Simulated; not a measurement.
# Al3Cu: the cost of one run

Computed with an electronic-structure code (DFT PBE, scalar-relativistic, plane waves, PAW, unless a step's input says otherwise).

### 1 The structure to begin with

The structure is trigonal, space group R-3m (No. 166). The conventional cell has a = 6.631 Å, b = 6.631 Å, c = 9.342 Å, α = 90.00°, β = 90.00°, γ = 120.00°. Al (site symmetry m) is surrounded by 2 Al at 1.99 Å. Cu (site symmetry 3m) is surrounded by 6 Al at 2.35 to 2.68 Å.

Coordinates:

```cif
data_structure
_symmetry_space_group_name_H-M 'P 1'
_symmetry_Int_Tables_number 1
_cell_length_a 4.9350
_cell_length_b 4.9350
_cell_length_c 4.9350
_cell_angle_alpha 84.420
_cell_angle_beta 84.420
_cell_angle_gamma 84.420
_cell_volume 118.58
loop_
_atom_site_label
_atom_site_type_symbol
_atom_site_fract_x
_atom_site_fract_y
_atom_site_fract_z
_atom_site_occupancy
Al1 Al 0.79700 0.25200 0.79700 1
Al2 Al 0.79700 0.79700 0.25200 1
Al3 Al 0.25200 0.79700 0.79700 1
Al4 Al 0.20300 0.74800 0.20300 1
Al5 Al 0.74800 0.20300 0.20300 1
Al6 Al 0.20300 0.20300 0.74800 1
Cu1 Cu 0.26900 0.26900 0.26900 1
Cu2 Cu 0.73100 0.73100 0.73100 1
```

(A quick probe on a coarse mesh, which set the mesh and smearing, is not shown.)

### 3 Coarse relaxation

input.yaml reads:

```yaml
crystal:
  lattice:
    - [3.3155404605, 1.9142281774, 3.113946022]
    - [-3.3155404605, 1.9142281774, 3.113946022]
    - [0.0, -3.8284563548, 3.113946022]
  atoms:
    - { symbol: Al, position: [0.797, 0.252, 0.797] }
    - { symbol: Al, position: [0.797, 0.797, 0.252] }
    - { symbol: Al, position: [0.252, 0.797, 0.797] }
    - { symbol: Al, position: [0.203, 0.748, 0.203] }
    - { symbol: Al, position: [0.748, 0.203, 0.203] }
    - { symbol: Al, position: [0.203, 0.203, 0.748] }
    - { symbol: Cu, position: [0.269, 0.269, 0.269] }
    - { symbol: Cu, position: [0.731, 0.731, 0.731] }
basis:
  ecutwfc: 420
kpoints:
  mp_grid: { grid: [6, 6, 6] }
hamiltonian:
  xc: pbe
scf:
  occupations: { method: gaussian, width: 0.1 }
  lower_state_search: "off"
output:
  forces: true
  stress: true
  eigenvalues: true
relax:
  adjacent_minimum: "off"
  f_tol: 0.04
  max_steps: 70
  cell: { stress_tol: 0.4 }
```

The run is started by

```
$ dft run input.yaml --threads 1 --pin off --max-ram 2560MiB --backend cpu --events-out ev --progress --plain --runs-dir out
```

Q: Estimate wall time and peak memory on 1 thread of Intel Xeon 6975P-C (Granite Rapids), shared host.

About 80 s, with a peak of 0.51 GiB.
